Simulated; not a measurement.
# CH7BSSi, SMILES B[SiH](C)S: a rigid torsion scan

With the DFT code, driven from Python.

Run as a notebook:

In [1]:
```python
import dft as az
from ase import Atoms

atoms = Atoms(["B", "Si", "C", "S", "H", "H", "H", "H", "H", "H", "H"], positions=[
    (-0.5485, 1.7716, -0.276),
    (0.0519, 0.0049, -0.5423),
    (0.6645, -0.6574, 1.066),
    (-1.4728, -1.2252, -1.2452),
    (-1.0471, 2.4062, -1.2186),
    (-0.5467, 2.3335, 0.779),
    (1.1683, 0.0153, -1.5287),
    (-0.0835, -0.6484, 1.8211),
    (1.0744, -1.676, 0.9735),
    (1.5272, -0.0145, 1.4664),
    (-0.7223, -2.3672, -1.2745),
])
```

In [2]:
```python
first = (
    az.Crystal.molecule_from_ase(atoms).calculation()
    .basis(gaussian="cc-pVDZ")
    .functional("b3lyp")
    .relax(force_tolerance=0.02, max_steps=80)
)
atoms.positions = first.run(threads=1).report["positions_ang"]
```

In [3]:
```python
start = atoms.get_dihedral(0, 1, 3, 10)
energies = {}
for turn in range(0, 360, 30):
    turned = atoms.copy()
    turned.set_dihedral(0, 1, 3, 10, start + turn, indices=[3, 10])
    job = (
        az.Crystal.molecule_from_ase(turned).calculation()
        .basis(gaussian="cc-pVDZ")
        .functional("b3lyp")
    )
    energies[round((start + turn) % 360)] = job.run(threads=1).report["free_energy_ev"]
floor = min(energies.values())
print("dihedral B0-Si1-S3-H10 (deg)   E - E(min) (kJ/mol)")
for angle, e in sorted(energies.items()):
    print(f"{angle:8d} {96.485332 * (e - floor):14.3f}  " + "#" * int(30 * (e - floor) / max(max(energies.values()) - floor, 1e-9)))
```
```text
dihedral B0-Si1-S3-H10 (deg)   E - E(min) (kJ/mol)
       0          4.517  ###############
      30          4.004  #############
      60          5.679  ###################
      90          8.768  ##############################
     120          8.289  ############################
     150          3.132  ##########
     180          0.000
     210          2.953  ##########
     240          7.752  ##########################
     270          8.714  #############################
     300          6.775  #######################
     330          5.395  ##################
```

Notes:
- The scan is rigid and the energies are electronic, in a modest basis. With rigid groups the curve can differ much from the relaxed path, the start wasn't checked as a minimum of this torsion, and equivalent turns needn't return to the same energy.
- b3lyp holds the VWN-RPA fit, as in Gaussian; the form of ORCA and Turbomole is b3lyp5.
- The whole script took 2.3 min on 1 thread of Arm Neoverse V2 (shared host), peak memory 0.28 GiB.
